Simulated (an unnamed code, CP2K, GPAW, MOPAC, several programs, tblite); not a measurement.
# Ba3ZnSe4: cheap methods against density-functional theory, part 2 of 2

Aim: run Ba3ZnSe4 through methods of unlike cost and see what each gets.

Several programs; a static lattice, no spin polarisation. Earlier steps stand in the parts before.

## (5) PBE/SZV (small basis, CP2K 2026.2)

run.inp

```
&GLOBAL
 PROJECT run
 RUN_TYPE ENERGY_FORCE
 PRINT_LEVEL LOW
&END GLOBAL
&FORCE_EVAL
 METHOD QS
 STRESS_TENSOR ANALYTICAL
 &DFT
  BASIS_SET_FILE_NAME BASIS_MOLOPT
  POTENTIAL_FILE_NAME GTH_POTENTIALS
  &QS
   EXTRAPOLATION USE_GUESS
  &END QS
  &MGRID
   CUTOFF 500
   REL_CUTOFF 50
  &END MGRID
  &XC
   &XC_FUNCTIONAL PBE
   &END XC_FUNCTIONAL
  &END XC
  &KPOINTS
   SCHEME MONKHORST-PACK 5 5 5
   SYMMETRY F
   FULL_GRID F
  &END KPOINTS
  &SCF
   ADDED_MOS 14
   EPS_SCF 1e-6
   MAX_SCF 80
   &DIAGONALIZATION
   &END DIAGONALIZATION
   &MIXING
    METHOD BROYDEN_MIXING
    ALPHA 0.3
   &END MIXING
   &SMEAR
    METHOD FERMI_DIRAC
    ELECTRONIC_TEMPERATURE [K] 232
   &END SMEAR
   &PRINT
    &ITERATION_INFO
    &END ITERATION_INFO
   &END PRINT
  &END SCF
  &PRINT
   &BAND_STRUCTURE
    FILE_NAME bands.bs
    ADDED_MOS 6
    &KPOINT_SET
     UNITS B_VECTOR
     SPECIAL_POINT 0.00000000 0.00000000 0.00000000
     NPOINTS 0
    &END KPOINT_SET
    &KPOINT_SET
     UNITS B_VECTOR
     SPECIAL_POINT 0.00000000 0.00000000 0.50000000
     NPOINTS 0
    &END KPOINT_SET
    &KPOINT_SET
     UNITS B_VECTOR
     SPECIAL_POINT 0.25000000 0.25000000 0.25000000
     NPOINTS 0
    &END KPOINT_SET
    &KPOINT_SET
     UNITS B_VECTOR
     SPECIAL_POINT 0.00000000 0.50000000 0.00000000
     NPOINTS 0
    &END KPOINT_SET
    &KPOINT_SET
     UNITS B_VECTOR
     SPECIAL_POINT 0.50000000 0.50000000 -0.50000000
     NPOINTS 0
    &END KPOINT_SET
    &KPOINT_SET
     UNITS B_VECTOR
     SPECIAL_POINT 0.31821951 0.68178049 -0.31821951
     NPOINTS 0
    &END KPOINT_SET
    &KPOINT_SET
     UNITS B_VECTOR
     SPECIAL_POINT -0.31821951 0.31821951 0.31821951
     NPOINTS 0
    &END KPOINT_SET
    &KPOINT_SET
     UNITS B_VECTOR
     SPECIAL_POINT -0.13643902 0.13643902 0.50000000
     NPOINTS 0
    &END KPOINT_SET
    &KPOINT_SET
     UNITS B_VECTOR
     SPECIAL_POINT 0.50000000 0.50000000 -0.13643902
     NPOINTS 0
    &END KPOINT_SET
    &KPOINT_SET
     UNITS B_VECTOR
     SPECIAL_POINT 0.25000000 0.00000000 0.00000000
     NPOINTS 0
    &END KPOINT_SET
    &KPOINT_SET
     UNITS B_VECTOR
     SPECIAL_POINT 0.00000000 0.25000000 0.00000000
     NPOINTS 0
    &END KPOINT_SET
    &KPOINT_SET
     UNITS B_VECTOR
     SPECIAL_POINT 0.00000000 0.00000000 0.25000000
     NPOINTS 0
    &END KPOINT_SET
    &KPOINT_SET
     UNITS B_VECTOR
     SPECIAL_POINT 0.25000000 0.25000000 0.00000000
     NPOINTS 0
    &END KPOINT_SET
    &KPOINT_SET
     UNITS B_VECTOR
     SPECIAL_POINT 0.25000000 0.00000000 0.25000000
     NPOINTS 0
    &END KPOINT_SET
    &KPOINT_SET
     UNITS B_VECTOR
     SPECIAL_POINT 0.00000000 0.25000000 0.25000000
     NPOINTS 0
    &END KPOINT_SET
   &END BAND_STRUCTURE
  &END PRINT
 &END DFT
 &SUBSYS
  &CELL
   A 7.75405677 0.00000000 0.00000000
   B 2.27864737 7.41169094 0.00000000
   C -5.01635207 -3.70584547 4.60741985
  &END CELL
  &COORD
   SCALED
   Ba 0.75000000 0.25000000 0.50000000
   Se 0.50000000 0.00000000 0.50000000
   Ba 0.00000000 0.00000000 -0.00000000
   Se 0.70149317 0.70149317 0.00000000
   Ba 0.25000000 0.75000000 0.50000000
   Se 0.00000000 0.50000000 0.50000000
   Zn 0.50000000 0.50000000 0.00000000
   Se 0.29850683 0.29850683 0.00000000
  &END COORD
  &KIND Ba
   BASIS_SET SZV-MOLOPT-SR-GTH
   POTENTIAL GTH-PBE
  &END KIND
  &KIND Se
   BASIS_SET SZV-MOLOPT-SR-GTH
   POTENTIAL GTH-PBE
  &END KIND
  &KIND Zn
   BASIS_SET SZV-MOLOPT-SR-GTH
   POTENTIAL GTH-PBE
  &END KIND
 &END SUBSYS
 &PRINT
  &STRESS_TENSOR
  &END STRESS_TENSOR
  &FORCES
  &END FORCES
 &END PRINT
&END FORCE_EVAL
```

Command:

```bash
$ cp2k.psmp -i run.inp
```

What it wrote, shortened:

```text
[...]
 CP2K| version string:                                       CP2K version 2026.2
[...]
                             - Atoms:                                          8
[...]
                             - Spherical basis functions:                     40
[...]
 Number of electrons:                                                         66
[...]
  *** SCF run converged in    15 steps ***
[...]
  Overlap energy of the core charge distribution:               0.00000000137831
  Self energy of the core charge distribution:               -316.01991705910274
  Core Hamiltonian energy:                                     76.77759963972063
  Hartree energy:                                              93.78347475516070
  Exchange-correlation energy:                                -29.14582408307571
  Electronic entropic energy:                                  -0.00000001034291
  Fermi energy:                                                 0.25643832880241
  Total energy:                                              -174.60466675626355
  Total energy (extrapolated to T->0):                       -174.60466675109211
[...]
 ENERGY| Total FORCE_EVAL ( QS ) energy [hartree]           -174.604664555631359
[...]
```

Gap 0.35 eV; pressure 5.6 GPa.

Further single points at scaled volumes (the reference cell, shape and fractional coordinates held; logs not shown):

```
volume (Å³/atom)  energy (meV/atom, from the lowest)
           29.13                               314.0
           31.11                               160.5
           33.10                                66.8
           35.08                                17.1
           37.07                                 0.0
```

The lowest point lies at the end of the range, so no fit is made.

## (6) coarse PBE (low cutoff and mesh, the unnamed code)

input.yaml

```yaml
crystal:
  lattice:
    - [-3.2579378191, 3.2579378191, 6.2367522561]
    - [3.2579378191, -3.2579378191, 6.2367522561]
    - [3.2579378191, 3.2579378191, -6.2367522561]
  atoms:
    - { symbol: Ba, position: [0.75, 0.25, 0.5] }
    - { symbol: Se, position: [0.5, 0.0, 0.5] }
    - { symbol: Ba, position: [0.0, 0.0, 0.0] }
    - { symbol: Se, position: [0.7014931656, 0.7014931656, 0.0] }
    - { symbol: Ba, position: [0.25, 0.75, 0.5] }
    - { symbol: Se, position: [0.0, 0.5, 0.5] }
    - { symbol: Zn, position: [0.5, 0.5, 0.0] }
    - { symbol: Se, position: [0.2985068344, 0.2985068344, 0.0] }
kpoints:
  mp_grid: { grid: [2, 2, 2] }
  band_path:
    path:
      - [0.0, 0.0, 0.0]
      - [0.0, 0.0, 0.5]
      - [0.25, 0.25, 0.25]
      - [0.0, 0.5, 0.0]
      - [0.5, 0.5, -0.5]
      - [0.3182195115, 0.6817804885, -0.3182195115]
      - [-0.3182195115, 0.3182195115, 0.3182195115]
      - [-0.136439023, 0.136439023, 0.5]
      - [0.5, 0.5, -0.136439023]
    npoints: 1
hamiltonian:
  xc: pbe
scf:
  occupations: { method: fermi_dirac, width: 0.02 }
  n_extra_bands: 6
output:
  forces: true
  stress: true
  eigenvalues: true
basis:
  ecutwfc: 260
```

Command:

```bash
$ dft run input.yaml --threads 2 --pin off --max-ram 3686MiB --backend cpu --events-out ev --progress --plain --runs-dir out
```

What it wrote, shortened:

```text
Warning: basis.ecutwfc = 260 eV is below the records' recommended 420 eV, and the density's cutoff is lower with it unless basis.ecutrho_ratio is high enough to keep the records' density cutoff: compare with a run at a higher cutoff
Warning: RAYON_NUM_THREADS=2 ignored (pool sized by the plan → 2); use --threads N
scf.n_extra_bands = 6 over 53 filled bands (N_el = 106.0): the run solves 59 bands
[...]
Pseudopotentials: kind: paw
Pseudopotential: Ba, paw, valence charge 10, recommended cutoff 420 eV (normal), Ba.paw
[...]
  atom   2  Se     0.00000000     0.00000000     0.00000000
  atom   3  Ba     0.00000000     0.00000000     0.00000000
  atom   4  Se     0.00000000     0.00000000     0.09845421
  atom   5  Ba    -0.00000000    -0.00000000     0.00000000
  atom   6  Se    -0.00000000     0.00000000     0.00000000
  atom   7  Zn    -0.00000000     0.00000000     0.00000000
  atom   8  Se     0.00000000     0.00000000    -0.09845421
[...]
--- Stress (GPa, compression-positive) ---
        0.911236       0.000000       0.000000
        0.000000       0.911236      -0.000000
        0.000000       0.000000       1.090779
  P = ⅓ Tr σ = 0.9711 GPa (9.711 kbar)
--- Band table (eV) ---
[...]
```

Wall time 2.7 s (2 threads of Arm Neoverse V1, shared host); peak memory 0.45 GiB.

Gap 1.32 eV; pressure 1.0 GPa.

Further single points at scaled volumes (the reference cell, shape and fractional coordinates held; logs not shown):

```
volume (Å³/atom)  energy (meV/atom, from the lowest)
           30.45                                49.7
           31.77                                20.9
           33.10                                 0.0
           34.42                                 1.0
           35.75                                11.5
           37.07                                29.5
```

No fit is made from these points.

## (7) PBE (plane waves, the unnamed code)

Edit input.yaml of step 6 so:

```diff
@@ -15,3 +15,3 @@
 kpoints:
-  mp_grid: { grid: [2, 2, 2] }
+  mp_grid: { grid: [6, 6, 6] }
   band_path:
@@ -31,3 +31,3 @@
 scf:
-  occupations: { method: fermi_dirac, width: 0.02 }
+  occupations: { method: fixed }
   n_extra_bands: 6
@@ -37,3 +37 @@
   eigenvalues: true
-basis:
-  ecutwfc: 260
```

Command:

```bash
$ dft run input.yaml --threads 2 --pin off --max-ram 3686MiB --backend cpu --events-out ev --progress --plain --runs-dir out
```

What it wrote, shortened:

```text
Warning: RAYON_NUM_THREADS=2 ignored (pool sized by the plan → 2); use --threads N
scf.n_extra_bands = 6 over 53 filled bands (N_el = 106.0): the run solves 59 bands
[...]
[... 2 set-up lines as earlier in the session ...]
Pseudopotential: Se, paw, valence charge 16, recommended cutoff 420 eV (normal), Se.paw
Pseudopotential: Zn, paw, valence charge 12, recommended cutoff 420 eV (normal), Zn.paw
[...]
  atom   5  Ba     0.00000000     0.00000000     0.00000000
  atom   6  Se     0.00000000     0.00000000    -0.00000000
  atom   7  Zn     0.00000000     0.00000000    -0.00000000
  atom   8  Se     0.00000000     0.00000000    -0.10859186
[...]
--- Stress (GPa, compression-positive) ---
        0.331653       0.000000      -0.000000
        0.000000       0.331653      -0.000000
        0.000000      -0.000000       0.693909
  P = ⅓ Tr σ = 0.4524 GPa (4.524 kbar)
--- Band table (eV; the first three rows and the last of 30) ---
[...]
```

It took 23 s on 2 threads of Arm Neoverse V1, shared host; peak memory 0.8 GiB.

Gap 1.35 eV; pressure 0.5 GPa.

An earlier relaxation at this level, not shown, gives 33.43 Å³ an atom.

Further single points at scaled volumes (its own cell, shape and fractional coordinates held; logs not shown):

```
volume (Å³/atom)  energy (meV/atom, from the lowest)
           31.42                                16.0
           32.43                                 3.8
           33.43                                 0.0
           34.43                                 3.4
           35.44                                12.8
```

A third-order Birch-Murnaghan fit gives V₀ = 33.43 Å³ an atom and B₀ = 38 GPa, with shape and fractional coordinates held.

## (8) r2SCAN (plane waves, the unnamed code)

Edit input.yaml of step 7 so:

```diff
@@ -29,3 +29,3 @@
 hamiltonian:
-  xc: pbe
+  xc: r2scan
 scf:
```

Command:

```bash
$ dft run input.yaml --threads 2 --pin off --max-ram 3686MiB --backend cpu --events-out ev --progress --plain --runs-dir out
```

What it wrote, shortened:

```text
Warning: RAYON_NUM_THREADS=2 ignored (pool sized by the plan → 2); use --threads N
scf.n_extra_bands = 6 over 53 filled bands (N_el = 106.0): the run solves 59 bands
[...]
[... 1 set-up line as earlier in the session ...]
Pseudopotential: Ba, paw, valence charge 10, recommended cutoff 500 eV (meta_gga), Ba.paw
Pseudopotential: Se, paw, valence charge 16, recommended cutoff 500 eV (meta_gga), Se.paw
Pseudopotential: Zn, paw, valence charge 12, recommended cutoff 500 eV (meta_gga), Zn.paw
[...]
  atom   5  Ba     0.00000000     0.00000000     0.00000000
  atom   6  Se     0.00000000     0.00000000     0.00000000
  atom   7  Zn     0.00000000     0.00000000     0.00000000
  atom   8  Se     0.00000000     0.00000000     0.00093590
[...]
--- Stress (GPa, compression-positive) ---
        0.000363       0.000000       0.000000
        0.000000       0.000363      -0.000000
        0.000000       0.000000       0.000589
  P = ⅓ Tr σ = 0.0004 GPa (0.004 kbar)
--- Band table (eV; the first three rows and the last of 30) ---
[...]
```

Wall time 47 s (2 threads of Arm Neoverse V1, shared host); peak memory 1.7 GiB.

Gap 1.79 eV; pressure 0.0 GPa.

An earlier relaxation at this level, not shown, gives 33.10 Å³ an atom.

Further single points at scaled volumes (its own cell, shape and fractional coordinates held; logs not shown):

```
volume (Å³/atom)  energy (meV/atom, from the lowest)
           31.11                                17.3
           32.11                                 4.1
           33.10                                 0.0
           34.09                                 3.6
           35.08                                13.9
```

A third-order Birch-Murnaghan fit gives V₀ = 33.10 Å³ an atom and B₀ = 42 GPa, with shape and fractional coordinates held.

## (9) GFN1-xTB (tblite): no result

run.py

```python
import json
from ase import Atoms
from ase.build import make_supercell
from ase.units import Bohr, GPa, Hartree
from tblite.interface import Calculator

atoms = Atoms(['Ba', 'Se', 'Ba', 'Se', 'Ba', 'Se', 'Zn', 'Se'],
              cell=[[-3.25793782, 3.25793782, 6.23675226], [3.25793782, -3.25793782, 6.23675226], [3.25793782, 3.25793782, -6.23675226]],
              scaled_positions=[[0.75, 0.25, 0.5], [0.5, 0.0, 0.5], [0.0, 0.0, 0.0], [0.701493166, 0.701493166, 0.0], [0.25, 0.75, 0.5], [0.0, 0.5, 0.5], [0.5, 0.5, 0.0], [0.298506834, 0.298506834, 0.0]],
              pbc=True)
cluster = make_supercell(atoms, [[0, 2, 2], [2, 0, 2], [1, 1, 0]])
calc = Calculator('GFN1-xTB', cluster.numbers, cluster.positions / Bohr, lattice=cluster.cell[:] / Bohr, periodic=cluster.pbc)
calc.set('temperature', 0.02 / Hartree)
calc.set('max-iter', 150)
res = calc.singlepoint()
levels = res.get('orbital-energies') * Hartree
nv = round(res.get('orbital-occupations').sum() / 2)
cells = len(cluster) // len(atoms)
out = {'energy_per_cell': res.get('energy') * Hartree / cells, 'homo': levels[nv - 1], 'lumo': levels[nv],
       'stress': (-res.get('virial') * Hartree / cluster.get_volume() / GPa).tolist(), 'charges': res.get('charges')[:len(atoms)].tolist(), 'electrons': 2 * nv / cells}
json.dump(out, open('results.json', 'w'))
for key, value in out.items():
    print(key, value)
```

Command:

```bash
$ python run.py
```

What it wrote:

```text
[... start of the log left out ...]
------------------------------------------------------------
  cycle        total energy    energy error   density error
------------------------------------------------------------
      1    -0.3643733569974   0.0000000E+00   3.8740616E+01
------------------------------------------------------------

tblite.exceptions.TBLiteRuntimeError: (sygvd) failed to solve eigenvalue problem. info=174
```

The program failed.

## (10) GLLB-SC (GPAW): no result

run.py

```python
import json
from ase import Atoms
from gpaw import GPAW, PW, FermiDirac

atoms = Atoms(['Ba', 'Se', 'Ba', 'Se', 'Ba', 'Se', 'Zn', 'Se'],
              cell=[[-3.25793782, 3.25793782, 6.23675226], [3.25793782, -3.25793782, 6.23675226], [3.25793782, 3.25793782, -6.23675226]],
              scaled_positions=[[0.75, 0.25, 0.5], [0.5, 0.0, 0.5], [0.0, 0.0, 0.0], [0.701493166, 0.701493166, 0.0], [0.25, 0.75, 0.5], [0.0, 0.5, 0.5], [0.5, 0.5, 0.0], [0.298506834, 0.298506834, 0.0]],
              pbc=True)
calc = GPAW(mode=PW(400), xc='GLLBSC', kpts={'size': (4, 4, 4), 'gamma': True},
            occupations=FermiDirac(0.02), maxiter=100, legacy_gpaw=True, txt='gpaw.txt')
atoms.calc = calc
res = {'energy': atoms.get_potential_energy(force_consistent=True)}
res['electrons'] = calc.get_number_of_electrons()
res['k'] = calc.get_ibz_k_points().tolist()
res['levels'] = [calc.get_eigenvalues(kpt=i).tolist() for i in range(len(res['k']))]
points = [[0.0, 0.0, 0.0], [0.0, 0.0, 0.5], [0.25, 0.25, 0.25], [0.0, 0.5, 0.0], [0.5, 0.5, -0.5], [0.31822, 0.68178, -0.31822], [-0.31822, 0.31822, 0.31822], [-0.136439, 0.136439, 0.5], [0.5, 0.5, -0.136439]]
bands = calc.fixed_density(kpts=points, symmetry='off', nbands=round(res['electrons']) // 2 + 6, convergence={'bands': -2}, txt='bands.txt')
res['points'] = [bands.get_eigenvalues(kpt=i).tolist() for i in range(len(points))]
homo, lumo = bands.get_homo_lumo()
potential = calc.hamiltonian.xc.response.calculate_discontinuity_potential(homo, lumo)
res['discontinuity'] = bands.hamiltonian.xc.response.calculate_discontinuity(potential)
json.dump(res, open('results.json', 'w'))
print('free energy (eV):', round(res['energy'], 5))
```

Command:

```bash
$ python run.py
```

What it wrote:

```text
[... start of the log left out ...]

Kinetic:       +149.237642
Potential:     -131.499885
External:        +0.000000
XC:             -52.342711
Entropy (-ST):   -0.000000
Local:           -0.127034
SIC:             +0.000000
--------------------------
Free energy:    -34.731987
Extrapolated:   -34.731987

GLLBSC response reference energy: 3.54774 eV (from HOMO)

Showing only first 2 kpts
 Kpt  Band  Eigenvalues  Occupancy
  0    31      3.45794    2.00000
  0    32      3.54757    2.00000
  0    33      5.36816    0.00000
  0    34      6.15207    0.00000

  1    31      3.26005    2.00000
  1    32      3.46383    2.00000
  1    33      5.87023    0.00000
  1    34      7.20301    0.00000

Fermi level: 4.82240

Gap: 1.821 eV
Transition (v -> c):
  (s=0, k=0, n=32, [0.00, 0.00, 0.00]) -> (s=0, k=0, n=33, [0.00, 0.00, 0.00])
No difference between direct/indirect transitions
```

The run met its time limit.

## (11) Cost against accuracy

Run the same way but not shown above: GFN2-xTB (tblite).

Gap and time are those of the single point on the reference cell; the volume comes from each method's relaxation, or else from its energy curve; the modulus is at fixed shape. Times are rough (shared host).

```
           method                 kind  gap (eV)  volume (Å³/atom)  B₀ (GPa)  atoms computed  CPU time
              PM6       semi-empirical         –                 –         –              64         –
              PM7       semi-empirical         –                 –         –              64         –
GFN2-xTB (tblite)        tight binding      0.17                 –         –              64         –
         PBE/DZVP          small basis      1.33             34.25        39               8         –
          PBE/SZV          small basis      0.35                 –         –               8         –
       coarse PBE  low cutoff and mesh      1.32                 –         –               8     5.1 s
              PBE          plane waves      1.35             33.43        38               8      46 s
           r2SCAN          plane waves      1.79             33.10        42               8      93 s
```

## (12) Results

This closing draws on all 2 parts.

| quantity | value |
| --- | --- |
| r2SCAN | gap 1.79 eV, 33.10 Å³/atom, B₀ 42 GPa |
| gap: nearest and farthest of the other methods | PBE/DZVP, coarse PBE (about 0.46 eV off); GFN2-xTB (tblite) (-1.62 eV) |

**Reading.** For the gap (full PBE left aside), PBE/DZVP, coarse PBE tie for nearest to r2SCAN; GFN2-xTB (tblite) is farthest. A minimal basis or a coarse cutoff and mesh shifts results by its own error, so closeness to r2SCAN can be chance. Cluster runs see only the k-points that fold onto the zone centre, so their gaps can miss the band edges. PM7, PM6 ended in an unphysical state and are left out of the comparison. No volume is given for GFN2-xTB (tblite), PBE/SZV, coarse PBE, which can hide a larger miss. r2SCAN is a yardstick, not the truth: it usually gives gaps below the measured ones. Spin-orbit coupling is left out throughout.
